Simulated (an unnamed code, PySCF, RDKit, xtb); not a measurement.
**Solving CuCPN+, step by step**

Given the formula CuCPN+ (charge +1) and nothing else, which arrangement of the atoms is the most stable in the gas at 298.15 K, and what are its properties?

Plan: many cheap relaxations first (GFN2-xTB), then density-functional screening, relaxation at r2SCAN-D4/def2-SVP, vibrations and a final energy. The numbers are computed, not measured.

6 further runs of the same task are left out: 6 set aside as unsound or not needed.

## (1) Candidates

All bonding patterns within simple valence rules are listed by program: one Lewis structure each, at most two rings and one unusual centre or charged pair. O–O, O–halogen and N–halogen bonds and N–N–N chains are not drawn. That gives 10 candidates.

| label | SMILES | spin |
| --- | --- | --- |
| c044 | [C+]#[N+][P-][Cu] | singlet |
| c059 | [P+]1=[C]2[Cu-][N+]=12 | singlet |
| c152 | [Cu][C]1=[P+]=N1 | singlet |
| c175 | [C+]#P=[N][Cu] | singlet |
| c241 | [P-]=[N+]=[C+][Cu] | singlet |
| c647 | [C+]1=[N+]=[P][Cu-]1 | singlet |
| c674 | [N+]1=[C]2[Cu-][P@@+]=12 | singlet |
| c695 | [C+]1=[P+]=[N][Cu-]1 | singlet |
| c725 | N#P=[C+][Cu] | singlet |
| c913 | [N+]1=[C]2[Cu-][P@+]=12 | singlet |

Candidates are built by distance geometry, with a force field where one applies, in up to four conformers (letters a to d). 6 starts with atoms placed at random are added, to find patterns that the rules miss.

## (2) Cheap relaxation of all starts

All 16 starts are relaxed the same way. One of them, c727 (atoms placed at random), in full:

start.xyz reads:

```xyz
4
c727
C      1.365100     0.026530    -0.883590
Cu     0.352280     0.827670     1.090720
N     -0.191040     1.374220    -0.466950
P      0.832720    -1.177880     0.905480
```

On the command line:

```console
$ xtb start.xyz --gfn 2 --opt --chrg 1
```

Output, shortened:

```text
* xtb version 6.7.1
[...]
          :  # basis functions                  28          :
[...]
          :  # electrons                        24          :
[...]
          :  Hamiltonian                  GFN2-xTB          :
[...]
          :  net charge                          1          :
          :  unpaired electrons                  0          :
[...]
   *** convergence criteria satisfied after 41 iterations ***
[...]
   *** GEOMETRY OPTIMIZATION CONVERGED AFTER 30 ITERATIONS ***
[...]
   *** convergence criteria satisfied after 3 iterations ***
[...]
         ::                     SUMMARY                     ::
         :::::::::::::::::::::::::::::::::::::::::::::::::::::
         :: total energy             -10.935060712865 Eh    ::
         :: gradient norm              0.000645828982 Eh/a0 ::
         :: HOMO-LUMO gap              0.000005649353 eV    ::
         ::.................................................::
         :: SCC energy               -11.051413010806 Eh    ::
         :: -> isotropic ES            0.099666220354 Eh    ::
         :: -> anisotropic ES         -0.010173196170 Eh    ::
         :: -> anisotropic XC          0.007169960837 Eh    ::
         :: -> dispersion             -0.002604103746 Eh    ::
         :: repulsion energy           0.116352297942 Eh    ::
         :: add. restraining           0.000000000000 Eh    ::
         :: total charge               1.000000000000 e     ::
         :::::::::::::::::::::::::::::::::::::::::::::::::::::
[...]
        12        1.0001           -0.5478806             -14.9086 (HOMO)
        13        0.9999           -0.5478804             -14.9086 (LUMO)
[...]
     #   Z          covCN         q      C6AA      α(0)
     1   6          1.840     0.083    29.061     8.709
     2  29          0.811     0.596   142.813    27.407
     3   7          1.743    -0.138    24.703     7.356
     4  15          0.952     0.458   165.177    23.886
[...]
     #   Z sym  total        # sym  WBO       # sym  WBO       # sym  WBO
 ---------------------------------------------------------------------------
     1   6      3.839 --     3      2.362     4      1.418
     2  29      0.909 --     3      0.807
     3   7      3.198 --     1      2.362     2      0.807
     4  15      1.491 --     1      1.418
 ---------------------------------------------------------------------------
[...]
molecular dipole:
                 x           y           z       tot (Debye)
 q only:        0.957       0.910       0.375
   full:        0.630       1.771       0.553       4.980
molecular quadrupole (traceless):
[...]
          | TOTAL ENERGY              -10.935060712865 Eh   |
          | GRADIENT NORM               0.000645828982 Eh/α |
          | HOMO-LUMO GAP               0.000005649353 eV   |
           -------------------------------------------------
[...]
```

## (3) The minima found

14 of the 16 relaxations converged; 8 ended on a minimum already found. 6 distinct structures remain:

| label | start | SMILES after | spin | energy (kcal/mol) | note |
| --- | --- | --- | --- | --- | --- |
| c241a | drawn | [P-]=[N+]=[C+][Cu] | singlet | 0.0 |  |
| c727 | random | [P][C][N][Cu] ‡ | singlet | 2.5 |  |
| c867 | random and drawn | [Cu][C]1=[P+]=N1 | singlet | 9.8 |  |
| c647a | drawn | [C+]#[N+][P-][Cu] | singlet | 27.4 | bonds changed |
| c725a | drawn | N#P=[C+][Cu] | singlet | 96.8 |  |
| c175a | drawn | [C+]#P=[N][Cu] | singlet | 102.7 |  |

‡ marks the bonded skeleton alone, with all bonds drawn single: no Lewis structure was assigned that passes a check against the bond lengths.

## (4) Second filter: single points

A choice of the minima (the low ones first, few conformers of a pattern, up to a cap) and the lowest that fell apart get a single point at r2SCAN-D4/def2-SVP on the tight-binding geometry, and one at HF/STO-3G for comparison. The lowest singlets are also tried as triplets at the same geometry (label ending in t). The first, c241a:

input.yaml reads:

```yaml
crystal:
  periodic: [false, false, false]
  atoms:
    - symbol: C
      position_ang: [1.274517, 0.246392, -1.457565]
    - symbol: Cu
      position_ang: [1.614119, 0.663454, 0.350684]
    - symbol: "N"
      position_ang: [1.051981, -0.012596, -2.599160]
    - symbol: P
      position_ang: [0.771488, -0.356314, -4.110199]
basis:
  gaussian:
    orbitals: def2-SVP
total_charge: 1
hamiltonian:
  xc: {name: r2SCAN}
  dispersion: d4
scf:
  lower_state_search: off
```

On the command line:

```console
$ dft run input.yaml --threads 1 --pin off --max-ram 2610MiB --events-out events.jsonl --progress --plain --runs-dir runs
```

Output, shortened:

```text
Warning: RAYON_NUM_THREADS=1 ignored (pool sized by the plan → 1); use --threads N
Functional definition: r2SCAN
  name "r2SCAN"
[...]
921 factors; their error is unknown
[...]
mean field -56432.51581539 eV, -2073.8567048824 hartree, gradient 1.7e-6 eV, S^2 0.000000; 0 other end points of the search recorded, 0 dependent functions left out
reference -56432.51582753 eV, -2073.8567053286 hartree; 28, 28 occupied and 49, 49 virtual orbitals, 921 factors
Total energy: -56432.53852917 eV, -2073.8575395987 hartree
Checks for a lower state left out: stability, starts, cluster_reference, orbital_swaps, neighbouring_geometries, increment
```

Wall time 29 s (1 thread of Arm Neoverse V1, shared host).

Relative energies in kcal/mol, each column from its lowest structure that stays in one piece:

| label | SMILES | spin | GFN2-xTB | HF/STO-3G | r2SCAN-D4/def2-SVP |
| --- | --- | --- | --- | --- | --- |
| c727t | [P][C][N][Cu] ‡ | triplet | – | – | 0.0 |
| c241at | [P-]=[N+]=[C+][Cu] | triplet | – | – | 5.5 |
| c727 | [P][C][N][Cu] ‡ | singlet | 2.5 | 0.0 | 29.2 |
| c867 | [Cu][C]1=[P+]=N1 | singlet | 9.8 | 28.1 | 32.5 |
| c241a | [P-]=[N+]=[C+][Cu] | singlet | 0.0 | 24.3 | 34.7 |
| c647a | [C+]#[N+][P-][Cu] | singlet | 27.4 | 47.0 | 48.3 |
| c867t | [Cu][C]1=[P+]=N1 | triplet | – | – | 61.8 |

‡ marks the bonded skeleton alone, with all bonds drawn single: no Lewis structure was assigned that passes a check against the bond lengths.

## (5) Relaxing the best candidates

3 candidates are relaxed at r2SCAN-D4/def2-SVP (chosen among the lowest in one piece, with other spins of them). The first, c727t:

input.yaml reads:

```yaml
crystal:
  periodic: [false, false, false]
  atoms:
    - {symbol: C, position_ang: [0.807525, -0.315295, 0.046455]}
    - {symbol: Cu, position_ang: [-0.236976, 2.446004, 0.616797]}
    - {symbol: "N", position_ang: [0.400237, 0.766258, 0.277380]}
    - {symbol: P, position_ang: [1.388274, -1.846427, -0.294972]}
basis:
  gaussian: {orbitals: def2-SVP}
total_charge: 1
magnetization: {spin_polarized: true, initial_magnetization: 2}
hamiltonian: {xc: {name: r2SCAN}, dispersion: d4}
relax: {f_tol: 0.003}
```

On the command line:

```console
$ dft run input.yaml --threads 1 --pin off --max-ram 2610MiB --events-out events.jsonl --progress --plain --runs-dir runs
```

Output, shortened:

```text
Warning: RAYON_NUM_THREADS=1 ignored (pool sized by the plan → 1); use --threads N
[...]
[... 2 set-up lines as earlier in the session ...]
[...]
921 factors; their error is unknown
[...]
mean field -56434.01874261 eV, -2073.9119364392 hartree, gradient 7.2e-5 eV, S^2 2.033907; 0 other end points of the search recorded, 0 dependent functions left out
[...]
reference -56434.01877812 eV, -2073.9119377441 hartree; 29, 27 occupied and 48, 50 virtual orbitals, 921 factors
relax step   1: F+E_penalty+E_count = -56434.04176681 eV  Δ(F+E_penalty+E_count) = +0.000e0 eV  max|allowed force component| = 1.240e0 eV/Å  Δτ_max = 0.0000 Å  (35 SCF iters, accepted)
[...]
relax step   4: F+E_penalty+E_count = -56434.07761914 eV  Δ(F+E_penalty+E_count) = -8.387e-4 eV  max|allowed force component| = 6.565e-3 eV/Å  Δτ_max = 0.0042 Å  (42 SCF iters, accepted)
[...]
relax step   5: F+E_penalty+E_count = -56434.07765055 eV  Δ(F+E_penalty+E_count) = -3.141e-5 eV  max|allowed force component| = 7.413e-4 eV/Å  Δτ_max = 0.0041 Å  (42 SCF iters, accepted)
921 factors; their error is unknown
mean field -56434.05472758 eV, -2073.9132588623 hartree, gradient 1.7e-5 eV, S^2 2.032054; 1 other end points of the search recorded, 0 dependent functions left out
[...]
reference -56434.05476282 eV, -2073.9132601575 hartree; 29, 27 occupied and 48, 50 virtual orbitals, 921 factors
Total energy: -56434.07768580 eV, -2073.9141025613 hartree
Atom 0 at     0.803276    -0.301402     0.041902 Å, force    -0.000084     0.000088    -0.000286 eV/Å
Atom 1 at    -0.238407     2.450571     0.625773 Å, force    -0.000270     0.000741     0.000529 eV/Å
Atom 2 at     0.392513     0.783802     0.272629 Å, force     0.000221    -0.000549    -0.000539 eV/Å
Atom 3 at     1.401677    -1.882430    -0.294644 Å, force     0.000133    -0.000281     0.000296 eV/Å
Dipole moment:    -0.165050     0.436018     0.092221 e Å
```

It took 54 s on 1 thread of Arm Neoverse V1, shared host.

Energy change by step (eV): 0.0000, -0.0243, -0.0350, -0.0359, -0.0359.

After the run. Bond lengths: C1–N3 1.183 Å, Cu2–N3 1.817 Å, C1–P4 1.724 Å. Angles: C1–N3–Cu2 180.0°, N3–C1–P4 180.0°.

## (6) Ranking at r2SCAN-D4/def2-SVP

| label | spin | r2SCAN-D4/def2-SVP (kcal/mol) | r2SCAN-D4/def2-SVP, relaxed (kcal/mol) | time |
| --- | --- | --- | --- | --- |
| c727t | triplet | 0.0 | 0.0 | 54 s |
| c241at | triplet | 5.5 | 3.2 | 60 s |
| c727 | singlet | 29.2 | 29.5 | 92 s |

c727t: Bond lengths: C1–N3 1.183 Å, Cu2–N3 1.817 Å, C1–P4 1.724 Å. Angles: C1–N3–Cu2 180.0°, N3–C1–P4 180.0°.

c241at: Bond lengths: C1–Cu2 1.815 Å, C1–N3 1.191 Å, N3–P4 1.660 Å. Angles: Cu2–C1–N3 180.0°, C1–N3–P4 180.0°.

c727: Bond lengths: C1–N3 1.196 Å, Cu2–N3 1.800 Å, C1–P4 1.686 Å. Angles: C1–N3–Cu2 180.0°, N3–C1–P4 180.0°.

## (7) Are they minima? Harmonic frequencies

The lowest few in one piece go on as finalists. Harmonic vibrations at r2SCAN-D4/def2-SVP test each finalist and give the zero-point energy and the thermal terms. The first, c727t:

input.yaml reads:

```yaml
crystal:
  periodic: [false, false, false]
  atoms:
    - {symbol: C, position_ang: [0.000000, 0.000000, -0.614824]}
    - {symbol: Cu, position_ang: [0.000000, 0.000000, 2.385070]}
    - {symbol: N, position_ang: [0.000000, 0.000000, 0.568235]}
    - {symbol: P, position_ang: [0.000000, 0.000000, -2.338482]}
basis:
  gaussian: {orbitals: def2-SVP}
total_charge: 1
magnetization: {spin_polarized: true, initial_magnetization: 2}
hamiltonian: {xc: r2scan, dispersion: d4}
scf: {lower_state_search: "off"}
phonons: {}
```

On the command line:

```console
$ dft run input.yaml --threads 1 --pin off --max-ram 2610MiB --events-out events.jsonl --progress --plain --runs-dir runs
```

Output, shortened:

```text
Warning: RAYON_NUM_THREADS=1 ignored (pool sized by the plan → 1); use --threads N
[... 2 set-up lines as earlier in the session ...]
[...]
921 factors; their error is unknown
[...]
mean field -56434.05472787 eV, -2073.9132588730 hartree, gradient 2.4e-6 eV, S^2 2.032054; 0 other end points of the search recorded, 0 dependent functions left out
[...]
reference -56434.05476311 eV, -2073.9132601682 hartree; 29, 27 occupied and 48, 50 virtual orbitals, 921 factors
[...]
921 factors; their error is unknown
mean field -56434.05471531 eV, -2073.9132584114 hartree, gradient 2.6e-6 eV, S^2 2.032055; 0 other end points of the search recorded, 0 dependent functions left out
[...]
reference -56434.05475055 eV, -2073.9132597066 hartree; 29, 27 occupied and 48, 50 virtual orbitals, 921 factors
[...]
921 factors; their error is unknown
[...]
921 factors; their error is unknown
mean field -56434.05466614 eV, -2073.9132566047 hartree, gradient 2.9e-6 eV, S^2 2.031918; 0 other end points of the search recorded, 0 dependent functions left out
[...]
reference -56434.05470135 eV, -2073.9132578983 hartree; 29, 27 occupied and 48, 50 virtual orbitals, 921 factors
Total energy: -56434.07768609 eV, -2073.9141025720 hartree
Atom 0 at     0.000000     0.000000    -0.614824 Å, force     0.000000     0.000000     0.000043 eV/Å
Atom 1 at     0.000000     0.000000     2.385070 Å, force    -0.000000    -0.000000     0.000881 eV/Å
Atom 2 at     0.000000     0.000000     0.568235 Å, force     0.000000     0.000000    -0.000686 eV/Å
Atom 3 at     0.000000     0.000000    -2.338482 Å, force    -0.000000    -0.000000    -0.000237 eV/Å
Dipole moment:    -0.000000    -0.000000     0.475245 e Å
Vibrations: 109.64 109.64 311.48 369.35 369.35 735.24 2038.30 cm⁻¹, zero-point energy 0.250634 eV
Checks for a lower state left out: stability, starts, cluster_reference, orbital_swaps, neighbouring_geometries, increment
```

It took 1.9 min on 1 thread of Arm Neoverse V1, shared host.

## (8) Thermal terms of the finalists

At 298.15 K and 1 atm, ideal gas, rigid rotor and harmonic oscillator:

| label | SMILES | spin | point group | lowest mode (cm⁻¹) | zero-point (kcal/mol) | G − E (kcal/mol) |
| --- | --- | --- | --- | --- | --- | --- |
| c727t | [P][C][N][Cu] ‡ | triplet | C∞v | 110 | 5.8 | -12.0 |
| c241at | [P-]=[N+]=[C+][Cu] | triplet | C∞v | 131 | 5.8 | -11.7 |
| c727 | [P][C][N][Cu] ‡ | singlet | C∞v | 64 | 5.8 | -11.5 |

‡ marks the bonded skeleton alone, with all bonds drawn single: no Lewis structure was assigned that passes a check against the bond lengths.

## (9) Last filter: a higher level

Single points at CCSD(T)/def2-TZVP on the refined geometries decide the order.

c727t, CCSD(T)/def2-TZVP:

input.yaml reads:

```yaml
crystal:
  periodic: [false, false, false]
  atoms:
    - {symbol: C, position_ang: [0.000000, 0.000000, -0.614824]}
    - {symbol: Cu, position_ang: [0.000000, 0.000000, 2.385070]}
    - {symbol: "N", position_ang: [0.000000, 0.000000, 0.568235]}
    - {symbol: P, position_ang: [0.000000, 0.000000, -2.338482]}
basis:
  gaussian:
    orbitals: def2-TZVP
total_charge: 1
magnetization:
  spin_polarized: true
  initial_magnetization: 2
correlation:
  method: ccsd_t
  frozen_orbitals: {C: 1, Cu: 5, "N": 1, P: 5}
scf:
  omitted_lower_state_checks: [cluster_reference]
```

On the command line:

```console
$ dft run input.yaml --threads 1 --pin off --max-ram 2610MiB --events-out events.jsonl --progress --plain --runs-dir runs
```

Output, shortened:

```text
Warning: RAYON_NUM_THREADS=1 ignored (pool sized by the plan → 1); use --threads N
Functional definition: HF
  name "HF"
[...]
1082 factors; integrals over basis functions are off by at most 1.3e-3 eV
[...]
mean field -56376.67886890 eV, -2071.8047349465 hartree, gradient 3.1e-6 eV, S^2 2.258497; 6 other end points of the search recorded, 0 dependent functions left out
12 core orbitals not correlated: weight in the atoms' cores, before any rotation towards them, 1.000 or more for the frozen orbitals, at most 0.000 for the correlated occupied ones
reference -56376.67886890 eV, -2071.8047349465 hartree; 17, 15 occupied and 115, 117 virtual orbitals, 1082 factors
second order -29.12616643 eV of doubles, -0.00000000 eV of singles
cycle   1  -24.87237789 eV  change     4.3e0 eV  update   2.4e-1
[...]
cycle  18  -27.18386304 eV  change    2.4e-5 eV  update   1.2e-5
perturbative correction -1.02204081 eV, -0.0375593069 hartree
Total energy: -56404.88477275 eV, -2072.8412827943 hartree
Checks for a lower state left out: cluster_reference
```

It took 1.9 min on 1 thread of Arm Neoverse V1, shared host; peak memory 1.3 GiB.

## (10) c241at at CCSD(T)/def2-TZVP

input.yaml reads:

```yaml
crystal:
  periodic: [false, false, false]
  atoms:
    - {symbol: C, position_ang: [0.000000, 0.000000, -0.556594]}
    - {symbol: Cu, position_ang: [0.000000, 0.000000, -2.371985]}
    - {symbol: N, position_ang: [0.000000, 0.000000, 0.634316]}
    - {symbol: P, position_ang: [0.000000, 0.000000, 2.294263]}
basis:
  gaussian: {orbitals: def2-TZVP}
total_charge: 1
magnetization: {spin_polarized: true, initial_magnetization: 2}
correlation: {method: ccsd_t, frozen_orbitals: {C: 1, Cu: 5, "N": 1, P: 5}}
scf: {omitted_lower_state_checks: [cluster_reference]}
```

On the command line:

```console
$ dft run input.yaml --threads 1 --pin off --max-ram 2610MiB --events-out events.jsonl --progress --plain --runs-dir runs
```

Output, shortened:

```text
Warning: RAYON_NUM_THREADS=1 ignored (pool sized by the plan → 1); use --threads N
[... 2 set-up lines as earlier in the session ...]
[...]
1082 factors; integrals over basis functions are off by at most 1.3e-3 eV
[...]
mean field -56376.25332778 eV, -2071.7890965991 hartree, gradient 3.0e-6 eV, S^2 2.203156; 7 other end points of the search recorded, 0 dependent functions left out
12 core orbitals not correlated: weight in the atoms' cores, before any rotation towards them, 1.000 or more for the frozen orbitals, at most 0.000 for the correlated occupied ones
reference -56376.25332778 eV, -2071.7890965991 hartree; 17, 15 occupied and 115, 117 virtual orbitals, 1082 factors
second order -29.48809357 eV of doubles, -0.00000000 eV of singles
cycle   1  -24.95691086 eV  change     4.5e0 eV  update   2.5e-1
[...]
cycle  16  -27.30460404 eV  change    3.5e-5 eV  update   2.5e-5
perturbative correction -1.07239261 eV, -0.0394097014 hartree
Total energy: -56404.63032443 eV, -2072.8319319913 hartree
Checks for a lower state left out: cluster_reference
```

Wall time 2 min (1 thread of Arm Neoverse V1, shared host); peak memory 1.3 GiB.

For c727 the log finds that unrestricted Hartree-Fock orbitals lie lower, a sign to watch the closed-shell reference there.

## (11) The ranking

Energies in kcal/mol from c727t; G adds the thermal terms to the CCSD(T)/def2-TZVP energy. The columns left of the relaxed level are at the tight-binding geometries.

| label | SMILES | spin | r2SCAN-D4/def2-SVP | r2SCAN-D4/def2-SVP, relaxed | HF/def2-TZVP | MP2/def2-TZVP | CCSD(T)/def2-TZVP | G | share at equilibrium | T1 |
| --- | --- | --- | --- | --- | --- | --- | --- | --- | --- | --- |
| c727t | [P][C][N][Cu] ‡ | triplet | 0.0 | 0.0 | 0.0 | 0.0 | 0.0 | 0.0 | 100.0 % | 0.035 |
| c241at | [P-]=[N+]=[C+][Cu] | triplet | 5.5 | 3.2 | 9.8 | 1.5 | 5.9 | 6.1 | < 0.1 % | 0.032 |
| c727 | [P][C][N][Cu] ‡ | singlet | 29.2 | 29.5 | 48.9 | 17.1 | 25.2 | 25.7 | < 0.1 % | 0.026 |

‡ marks the bonded skeleton alone, with all bonds drawn single: no Lewis structure was assigned that passes a check against the bond lengths.

Lowest found: c727t, `[P][C][N][Cu]` ‡, a triplet of point group C∞v. Bond lengths: C1–N3 1.183 Å, Cu2–N3 1.817 Å, C1–P4 1.724 Å. Angles: C1–N3–Cu2 180.0°, N3–C1–P4 180.0°.

```xyz
4

C     0.0000    0.0000   -0.6148
Cu    0.0000    0.0000    2.3851
N     0.0000    0.0000    0.5682
P     0.0000    0.0000   -2.3385
```

‡ marks the bonded skeleton alone, with all bonds drawn single: no Lewis structure was assigned that passes a check against the bond lengths.

## (12) Density, orbitals and dipole (PBE0/def2-TZVPD)

input.yaml reads:

```yaml
crystal:
  periodic: [false, false, false]
  atoms:
    - symbol: C
      position_ang: [0.000000, 0.000000, -0.614824]
    - symbol: Cu
      position_ang: [0.000000, 0.000000, 2.385070]
    - symbol: "N"
      position_ang: [0.000000, 0.000000, 0.568235]
    - symbol: P
      position_ang: [0.000000, 0.000000, -2.338482]
basis:
  gaussian:
    orbitals: def2-TZVPD
total_charge: 1
magnetization:
  spin_polarized: true
  initial_magnetization: 2
hamiltonian:
  xc: {name: PBE0}
output: {forces: true, orbitals: {seedname: orbitals}}
```

On the command line:

```console
$ dft run input.yaml --threads 1 --pin off --max-ram 2610MiB --events-out events.jsonl --progress --plain --runs-dir runs
```

Output, shortened:

```text
Warning: RAYON_NUM_THREADS=1 ignored (pool sized by the plan → 1); use --threads N
Functional definition: PBE0
  name "PBE0"
[...]
1193 factors; their error is unknown
[...]
mean field -56435.95741447 eV, -2073.9831813159 hartree, gradient 4.8e-5 eV, S^2 2.030549; 0 other end points of the search recorded, 0 dependent functions left out
[...]
reference -56435.95744969 eV, -2073.9831826103 hartree; 29, 27 occupied and 136, 138 virtual orbitals, 1193 factors
Total energy: -56435.95744969 eV, -2073.9831826103 hartree
Atom 0 at     0.000000     0.000000    -0.614824 Å, force     0.000000    -0.000000     1.925179 eV/Å
Atom 1 at     0.000000     0.000000     2.385070 Å, force     0.000000    -0.000000     0.406014 eV/Å
Atom 2 at     0.000000     0.000000     0.568235 Å, force    -0.000000     0.000000    -2.365035 eV/Å
Atom 3 at     0.000000     0.000000    -2.338482 Å, force     0.000000     0.000000     0.033842 eV/Å
Dipole moment:     0.000000     0.000000     0.233344 e Å
```

Run time: 15 s. Hardware: 1 thread of Arm Neoverse V1, shared host; peak memory 0.47 GiB.

(Continued in part 2 of 2.)
